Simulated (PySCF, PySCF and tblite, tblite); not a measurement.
# Ge5H10S5: conformers and averaged spectra, part 2 of 4

PySCF and tblite. Atoms count from 0. Earlier steps stand in the parts before.

### Step 4. GFN2-xTB relaxation, conformer 5

The job: settings as JSON, then the geometry in Å.

```
{"job": {"xc": "GFN2-xTB", "basis": "xTB", "kind": "relax"}, "charge": 0, "multiplicity": 1}
S      1.599600    -1.017000     1.475600
Ge     0.778600    -2.780900     0.389500
S     -0.381900    -2.189000    -1.389600
Ge    -1.935300    -1.098600    -0.219000
S     -2.547000     0.687400    -1.367100
Ge    -2.314500     2.095200     0.333800
S     -0.312500     1.964600     1.309800
Ge     0.815100     2.234300    -0.582400
S      2.980500     1.902100    -0.201200
Ge     2.770800    -0.310400    -0.266100
H     -0.132000    -3.592800     1.357000
H      1.959500    -3.689000    -0.046000
H     -3.169400    -2.030700    -0.023500
H     -1.420700    -0.745200     1.203400
H     -3.403900     1.794000     1.394300
H     -2.520200     3.544300    -0.165200
H      0.332300     1.227800    -1.660900
H      0.585200     3.667400    -1.105400
H      4.183300    -0.948800    -0.204500
H      2.127500    -0.704000    -1.611400
```

Log:

```text
step      E/eV     max force
  0    -849.95938    0.766
  1    -849.99980    0.500
  2    -850.04325    0.262
  3    -850.04988    0.228
  4    -850.07876    0.197
  5    -850.08501    0.203
  6    -850.12984    0.364
  7    -850.14793    0.324
  8    -850.16560    0.278
  9    -850.17438    0.164
 10    -850.18036    0.168
 11    -850.18538    0.186
 12    -850.19300    0.196
 13    -850.20211    0.214
 14    -850.20970    0.175
 15    -850.21339    0.105
 16    -850.21518    0.096
 17    -850.21687    0.107
 18    -850.21899    0.124
 19    -850.22179    0.155
 20    -850.22555    0.166
 21    -850.23010    0.193
 22    -850.23431    0.165
 23    -850.23690    0.097
 24    -850.23815    0.072
 25    -850.23883    0.053
 26    -850.23933    0.050
 27    -850.23977    0.045
 28    -850.24020    0.048
 29    -850.24064    0.050
 30    -850.24104    0.060
 31    -850.24138    0.054
 32    -850.24165    0.037
 33    -850.24165    0.037
 34    -850.24176    0.031
 35    -850.24200    0.029
 36    -850.24209    0.031
 37    -850.24246    0.039
 38    -850.24268    0.035
 39    -850.24285    0.029
 40    -850.24298    0.032
 41    -850.24321    0.034
 42    -850.24359    0.064
 43    -850.24422    0.088
 44    -850.24505    0.089
 45    -850.24589    0.058
 46    -850.24653    0.043
 47    -850.24695    0.039
 48    -850.24726    0.042
 49    -850.24761    0.051
 50    -850.24810    0.053
 51    -850.24876    0.072
 52    -850.24959    0.069
 53    -850.25046    0.073
 54    -850.25123    0.070
 55    -850.25184    0.050
 56    -850.25241    0.065
 57    -850.25305    0.059
 58    -850.25374    0.053
 59    -850.25441    0.060
 60    -850.25496    0.070
 61    -850.25550    0.062
 62    -850.25611    0.070
 63    -850.25675    0.072
 64    -850.25734    0.067
 65    -850.25788    0.079
 66    -850.25852    0.076
 67    -850.25946    0.088
 68    -850.26088    0.105
 69    -850.26274    0.128
 70    -850.26424    0.157
 71    -850.26635    0.115
 72    -850.26813    0.089
 73    -850.27206    0.139
 74    -850.27383    0.124
 75    -850.27578    0.080
 76    -850.27645    0.093
 77    -850.27725    0.085
 78    -850.27836    0.070
 79    -850.27982    0.065
 80    -850.28143    0.072
 81    -850.28261    0.064
 82    -850.28338    0.060
 83    -850.28394    0.059
 84    -850.28446    0.048
 85    -850.28494    0.043
 86    -850.28532    0.041
 87    -850.28562    0.041
 88    -850.28591    0.043
 89    -850.28622    0.049
 90    -850.28649    0.038
 91    -850.28669    0.027
 92    -850.28682    0.025
 93    -850.28695    0.029
 94    -850.28714    0.041
 95    -850.28739    0.050
 96    -850.28764    0.042
 97    -850.28782    0.031
 98    -850.28791    0.018
 99    -850.28797    0.018
100    -850.28802    0.021
101    -850.28810    0.025
102    -850.28819    0.025
103    -850.28828    0.022
104    -850.28835    0.017
105    -850.28840    0.015
106    -850.28845    0.015
107    -850.28849    0.012
108    -850.28852    0.012
109    -850.28854    0.010
110    -850.28856    0.009
111    -850.28858    0.009
112    -850.28862    0.014
113    -850.28866    0.014
114    -850.28869    0.010
115    -850.28871    0.010
116    -850.28873    0.008
117    -850.28874    0.009
118    -850.28876    0.012
119    -850.28879    0.014
120    -850.28881    0.009
121    -850.28882    0.006
122    -850.28883    0.005
123    -850.28883    0.007
124    -850.28884    0.008
125    -850.28886    0.010
126    -850.28887    0.009
127    -850.28888    0.008
128    -850.28889    0.007
129    -850.28890    0.006
130    -850.28891    0.006
131    -850.28892    0.007
132    -850.28892    0.007
133    -850.28893    0.006
134    -850.28894    0.006
135    -850.28895    0.005
136    -850.28895    0.004
137    -850.28896    0.005
138    -850.28896    0.006
139    -850.28897    0.007
140    -850.28898    0.007
141    -850.28899    0.007
142    -850.28899    0.007
143    -850.28900    0.007
144    -850.28900    0.005
145    -850.28901    0.004
146    -850.28901    0.005
147    -850.28902    0.006
148    -850.28903    0.010
149    -850.28904    0.010
150    -850.28905    0.008
151    -850.28906    0.007
152    -850.28906    0.006
153    -850.28907    0.007
154    -850.28908    0.010
155    -850.28909    0.011
156    -850.28911    0.011
157    -850.28914    0.013
158    -850.28916    0.011
159    -850.28918    0.009
160    -850.28919    0.009
161    -850.28921    0.010
162    -850.28923    0.013
163    -850.28926    0.015
164    -850.28930    0.015
165    -850.28934    0.013
166    -850.28937    0.014
167    -850.28939    0.011
168    -850.28940    0.009
169    -850.28941    0.010
170    -850.28943    0.010
171    -850.28945    0.010
172    -850.28947    0.009
173    -850.28949    0.013
174    -850.28951    0.014
175    -850.28953    0.012
176    -850.28956    0.010
177    -850.28958    0.010
178    -850.28960    0.012
179    -850.28962    0.013
180    -850.28966    0.015
181    -850.28969    0.015
182    -850.28972    0.012
183    -850.28974    0.010
184    -850.28976    0.011
185    -850.28978    0.015
186    -850.28982    0.020
187    -850.28986    0.019
188    -850.28990    0.012
189    -850.28992    0.014
190    -850.28994    0.013
191    -850.28996    0.010
192    -850.28999    0.011
193    -850.29002    0.012
194    -850.29004    0.012
195    -850.29006    0.010
196    -850.29008    0.010
197    -850.29010    0.010
198    -850.29011    0.011
199    -850.29012    0.009
200    -850.29013    0.007
201    -850.29014    0.009
202    -850.29016    0.010
203    -850.29017    0.008
204    -850.29018    0.008
205    -850.29018    0.006
206    -850.29019    0.005
207    -850.29020    0.007
208    -850.29020    0.008
209    -850.29021    0.005
210    -850.29021    0.006
211    -850.29022    0.006
212    -850.29023    0.007
213    -850.29024    0.009
214    -850.29024    0.006
215    -850.29025    0.005
216    -850.29025    0.006
217    -850.29026    0.006
218    -850.29027    0.008
219    -850.29028    0.007
220    -850.29028    0.004
221    -850.29029    0.005
222    -850.29029    0.005
223    -850.29030    0.006
224    -850.29030    0.007
225    -850.29031    0.006
226    -850.29031    0.005
227    -850.29032    0.005
228    -850.29032    0.007
229    -850.29033    0.007
230    -850.29034    0.006
231    -850.29034    0.004
```

The energy fell by 0.331 eV, and the atoms moved 0.54 Å (root mean square).

**GFN2-xTB relaxation, conformer 6**

The job: settings as JSON, then the geometry in Å.

```
{"job": {"xc": "GFN2-xTB", "basis": "xTB", "kind": "relax"}, "charge": 0, "multiplicity": 1}
S     -0.326400     1.246400     1.648000
Ge     0.449000     2.447400    -0.064300
S      1.069200     1.081400    -1.703500
Ge     2.809900     0.316100    -0.584400
S      3.135000    -1.839000    -1.049200
Ge     1.191300    -2.446500    -0.159400
S     -0.354200    -2.496800    -1.754100
Ge    -1.949600    -1.679600    -0.434400
S     -2.499300     0.339700    -1.169000
Ge    -2.418800     1.247600     0.862900
H      1.685600     3.250300     0.416800
H     -0.626400     3.432400    -0.561700
H      4.063300     1.122800    -0.964200
H      2.607100     0.448000     0.951300
H      0.827900    -1.471800     0.999400
H      1.337500    -3.868100     0.450900
H     -3.201400    -2.592600    -0.562500
H     -1.553500    -1.687000     1.057900
H     -3.328100     0.449200     1.826100
H     -2.923300     2.710700     0.790100
```

Log:

```text
step      E/eV     max force
  0    -849.98624    0.716
  1    -850.01813    0.486
  2    -850.06026    0.258
  3    -850.06802    0.236
  4    -850.10019    0.211
  5    -850.10701    0.213
  6    -850.14491    0.245
  7    -850.15655    0.237
  8    -850.16840    0.209
  9    -850.17421    0.142
 10    -850.17884    0.197
 11    -850.18342    0.205
 12    -850.19078    0.205
 13    -850.19944    0.198
 14    -850.20610    0.132
 15    -850.20934    0.101
 16    -850.21167    0.112
 17    -850.21520    0.145
 18    -850.22015    0.181
 19    -850.22533    0.190
 20    -850.22897    0.131
 21    -850.23126    0.103
 22    -850.23294    0.089
 23    -850.23432    0.092
 24    -850.23550    0.076
 25    -850.23660    0.070
 26    -850.23788    0.084
 27    -850.23949    0.090
 28    -850.24121    0.109
 29    -850.24260    0.091
 30    -850.24347    0.069
 31    -850.24401    0.055
 32    -850.24437    0.044
 33    -850.24467    0.045
 34    -850.24502    0.044
 35    -850.24546    0.054
 36    -850.24597    0.061
 37    -850.24644    0.053
 38    -850.24674    0.032
 39    -850.24674    0.032
 40    -850.24685    0.026
 41    -850.24712    0.032
 42    -850.24724    0.040
 43    -850.24761    0.042
 44    -850.24780    0.032
 45    -850.24791    0.025
 46    -850.24798    0.023
 47    -850.24812    0.042
 48    -850.24833    0.055
 49    -850.24863    0.054
 50    -850.24894    0.040
 51    -850.24924    0.044
 52    -850.24955    0.044
 53    -850.24984    0.046
 54    -850.25009    0.035
 55    -850.25027    0.030
 56    -850.25048    0.036
 57    -850.25078    0.052
 58    -850.25128    0.075
 59    -850.25192    0.072
 60    -850.25244    0.048
 61    -850.25270    0.029
 62    -850.25283    0.029
 63    -850.25297    0.039
 64    -850.25320    0.045
 65    -850.25352    0.052
 66    -850.25384    0.042
 67    -850.25406    0.027
 68    -850.25420    0.022
 69    -850.25434    0.024
 70    -850.25454    0.038
 71    -850.25486    0.052
 72    -850.25529    0.058
 73    -850.25581    0.051
 74    -850.25630    0.048
 75    -850.25671    0.040
 76    -850.25703    0.046
 77    -850.25734    0.047
 78    -850.25773    0.048
 79    -850.25829    0.065
 80    -850.25902    0.075
 81    -850.25985    0.086
 82    -850.26065    0.082
 83    -850.26134    0.061
 84    -850.26188    0.050
 85    -850.26229    0.039
 86    -850.26258    0.038
 87    -850.26281    0.038
 88    -850.26306    0.037
 89    -850.26335    0.049
 90    -850.26364    0.049
 91    -850.26386    0.032
 92    -850.26402    0.027
 93    -850.26415    0.021
 94    -850.26428    0.028
 95    -850.26449    0.038
 96    -850.26474    0.041
 97    -850.26496    0.033
 98    -850.26511    0.023
 99    -850.26521    0.025
100    -850.26532    0.023
101    -850.26545    0.024
102    -850.26555    0.027
103    -850.26564    0.021
104    -850.26573    0.026
105    -850.26590    0.042
106    -850.26619    0.059
107    -850.26656    0.056
108    -850.26688    0.047
109    -850.26707    0.031
110    -850.26720    0.034
111    -850.26736    0.051
112    -850.26759    0.055
113    -850.26785    0.039
114    -850.26811    0.044
115    -850.26839    0.048
116    -850.26872    0.055
117    -850.26909    0.059
118    -850.26939    0.039
119    -850.26958    0.024
120    -850.26971    0.029
121    -850.26987    0.036
122    -850.27009    0.044
123    -850.27035    0.044
124    -850.27057    0.027
125    -850.27070    0.021
126    -850.27078    0.021
127    -850.27087    0.026
128    -850.27099    0.041
129    -850.27113    0.032
130    -850.27134    0.027
131    -850.27149    0.033
132    -850.27164    0.034
133    -850.27180    0.027
134    -850.27192    0.023
135    -850.27201    0.016
136    -850.27207    0.020
137    -850.27215    0.020
138    -850.27224    0.021
139    -850.27236    0.024
140    -850.27250    0.023
141    -850.27261    0.022
142    -850.27271    0.019
143    -850.27279    0.025
144    -850.27290    0.032
145    -850.27306    0.035
146    -850.27327    0.042
147    -850.27346    0.042
148    -850.27364    0.048
149    -850.27379    0.032
150    -850.27397    0.028
151    -850.27409    0.028
152    -850.27425    0.034
153    -850.27440    0.033
154    -850.27458    0.031
155    -850.27477    0.036
156    -850.27499    0.033
157    -850.27518    0.026
158    -850.27531    0.022
159    -850.27542    0.020
160    -850.27550    0.027
161    -850.27559    0.031
162    -850.27568    0.027
163    -850.27579    0.048
164    -850.27593    0.043
165    -850.27610    0.020
166    -850.27617    0.017
167    -850.27624    0.018
168    -850.27633    0.027
169    -850.27644    0.033
170    -850.27659    0.037
171    -850.27674    0.025
172    -850.27685    0.019
173    -850.27694    0.021
174    -850.27703    0.029
175    -850.27713    0.029
176    -850.27722    0.020
177    -850.27729    0.019
178    -850.27735    0.031
179    -850.27743    0.026
180    -850.27757    0.021
181    -850.27771    0.018
182    -850.27777    0.016
183    -850.27782    0.015
184    -850.27786    0.014
185    -850.27792    0.019
186    -850.27802    0.024
187    -850.27814    0.026
188    -850.27824    0.020
189    -850.27827    0.024
190    -850.27834    0.019
191    -850.27839    0.014
192    -850.27848    0.012
193    -850.27856    0.021
194    -850.27864    0.024
195    -850.27874    0.019
196    -850.27882    0.016
197    -850.27890    0.018
198    -850.27890    0.022
199    -850.27901    0.016
200    -850.27906    0.012
201    -850.27913    0.012
202    -850.27916    0.012
203    -850.27922    0.013
204    -850.27925    0.017
205    -850.27930    0.021
206    -850.27934    0.021
207    -850.27938    0.017
208    -850.27942    0.014
209    -850.27945    0.010
210    -850.27947    0.011
211    -850.27950    0.013
212    -850.27952    0.013
213    -850.27955    0.014
214    -850.27958    0.013
215    -850.27962    0.012
216    -850.27965    0.012
217    -850.27968    0.014
218    -850.27970    0.012
219    -850.27973    0.013
220    -850.27974    0.013
221    -850.27976    0.009
222    -850.27978    0.010
223    -850.27980    0.009
224    -850.27981    0.008
225    -850.27982    0.008
226    -850.27983    0.006
227    -850.27984    0.006
228    -850.27984    0.007
229    -850.27985    0.007
230    -850.27985    0.005
231    -850.27986    0.005
232    -850.27986    0.004
```

Relaxing gained 0.294 eV and moved the atoms by 0.81 Å on average (rms).

### Step 5. GFN2-xTB relaxation, conformer 7

The job: settings as JSON, then the geometry in Å.

```
{"job": {"xc": "GFN2-xTB", "basis": "xTB", "kind": "relax"}, "charge": 0, "multiplicity": 1}
S     -0.919700     2.118600     0.827800
Ge    -1.642800     1.741300    -1.255000
S     -0.914900    -0.241500    -1.978500
Ge    -1.961300    -1.350300    -0.374300
S     -1.352600    -3.496500    -0.426900
Ge     0.525300    -3.135300     0.695700
S      2.067200    -2.226400    -0.638900
Ge     2.077500    -0.265100     0.424000
S      2.138600     1.337500    -1.111600
Ge     1.082300     2.816900     0.186100
H     -1.135900     2.854600    -2.192600
H     -3.191600     1.737100    -1.251400
H     -1.641800    -0.767400     1.039500
H     -3.485700    -1.259400    -0.598300
H      1.065500    -4.500100     1.173100
H      0.249400    -2.303600     1.989100
H      0.823500    -0.109800     1.320600
H      3.327000    -0.176500     1.320300
H      0.928100     4.148300    -0.597200
H      1.956700     3.088300     1.445400
```

Log:

```text
step      E/eV     max force
  0    -849.98800    0.662
  1    -850.02122    0.431
  2    -850.07108    0.348
  3    -850.08024    0.311
  4    -850.11422    0.265
  5    -850.12121    0.240
  6    -850.15582    0.298
  7    -850.16703    0.263
  8    -850.17804    0.212
  9    -850.18318    0.157
 10    -850.18794    0.200
 11    -850.19361    0.217
 12    -850.20251    0.301
 13    -850.21179    0.258
 14    -850.21741    0.109
 15    -850.21969    0.107
 16    -850.22156    0.110
 17    -850.22469    0.163
 18    -850.22919    0.185
 19    -850.23394    0.198
 20    -850.23718    0.140
 21    -850.23905    0.087
 22    -850.24055    0.090
 23    -850.24230    0.123
 24    -850.24425    0.120
 25    -850.24612    0.099
 26    -850.24773    0.099
 27    -850.24913    0.081
 28    -850.25040    0.087
 29    -850.25148    0.087
 30    -850.25232    0.082
 31    -850.25299    0.053
 32    -850.25363    0.057
 33    -850.25444    0.064
 34    -850.25538    0.091
 35    -850.25615    0.074
 36    -850.25656    0.034
 37    -850.25656    0.034
 38    -850.25669    0.025
 39    -850.25701    0.024
 40    -850.25709    0.025
 41    -850.25749    0.036
 42    -850.25771    0.031
 43    -850.25789    0.027
 44    -850.25800    0.021
 45    -850.25810    0.021
 46    -850.25821    0.027
 47    -850.25837    0.036
 48    -850.25860    0.047
 49    -850.25886    0.041
 50    -850.25907    0.026
 51    -850.25924    0.031
 52    -850.25943    0.034
 53    -850.25972    0.047
 54    -850.26013    0.050
 55    -850.26061    0.048
 56    -850.26109    0.050
 57    -850.26162    0.054
 58    -850.26222    0.062
 59    -850.26282    0.057
 60    -850.26326    0.039
 61    -850.26359    0.041
 62    -850.26395    0.045
 63    -850.26448    0.064
 64    -850.26519    0.081
 65    -850.26582    0.065
 66    -850.26617    0.036
 67    -850.26633    0.033
 68    -850.26649    0.032
 69    -850.26675    0.043
 70    -850.26713    0.054
 71    -850.26755    0.052
 72    -850.26784    0.033
 73    -850.26800    0.026
 74    -850.26812    0.029
 75    -850.26829    0.035
 76    -850.26857    0.043
 77    -850.26892    0.047
 78    -850.26925    0.037
 79    -850.26948    0.033
 80    -850.26967    0.030
 81    -850.26984    0.025
 82    -850.26998    0.024
 83    -850.27008    0.021
 84    -850.27017    0.025
 85    -850.27028    0.027
 86    -850.27044    0.036
 87    -850.27062    0.043
 88    -850.27076    0.032
 89    -850.27084    0.016
 90    -850.27091    0.018
 91    -850.27099    0.028
 92    -850.27109    0.035
 93    -850.27118    0.026
 94    -850.27125    0.019
 95    -850.27131    0.021
 96    -850.27139    0.035
 97    -850.27147    0.038
 98    -850.27153    0.023
 99    -850.27157    0.009
100    -850.27158    0.012
101    -850.27161    0.020
102    -850.27165    0.025
103    -850.27170    0.022
104    -850.27174    0.013
105    -850.27177    0.011
106    -850.27179    0.012
107    -850.27182    0.019
108    -850.27187    0.025
109    -850.27196    0.031
110    -850.27208    0.034
111    -850.27220    0.033
112    -850.27231    0.029
113    -850.27241    0.029
114    -850.27251    0.033
115    -850.27259    0.027
116    -850.27266    0.018
117    -850.27271    0.018
118    -850.27279    0.026
119    -850.27290    0.039
120    -850.27302    0.037
121    -850.27311    0.020
122    -850.27314    0.011
123    -850.27317    0.011
124    -850.27320    0.016
125    -850.27324    0.016
126    -850.27327    0.012
127    -850.27329    0.009
128    -850.27330    0.006
129    -850.27331    0.005
130    -850.27331    0.007
131    -850.27332    0.007
132    -850.27333    0.008
133    -850.27334    0.009
134    -850.27335    0.010
135    -850.27337    0.010
136    -850.27338    0.009
137    -850.27339    0.007
138    -850.27340    0.005
139    -850.27341    0.006
140    -850.27341    0.007
141    -850.27342    0.011
142    -850.27344    0.012
143    -850.27345    0.008
144    -850.27345    0.005
145    -850.27346    0.004
146    -850.27346    0.007
147    -850.27346    0.007
148    -850.27347    0.006
149    -850.27347    0.005
150    -850.27348    0.004
151    -850.27348    0.004
```

Gain 0.285 eV; displacement 0.34 Å root mean square.

[end of part 2 of 4]
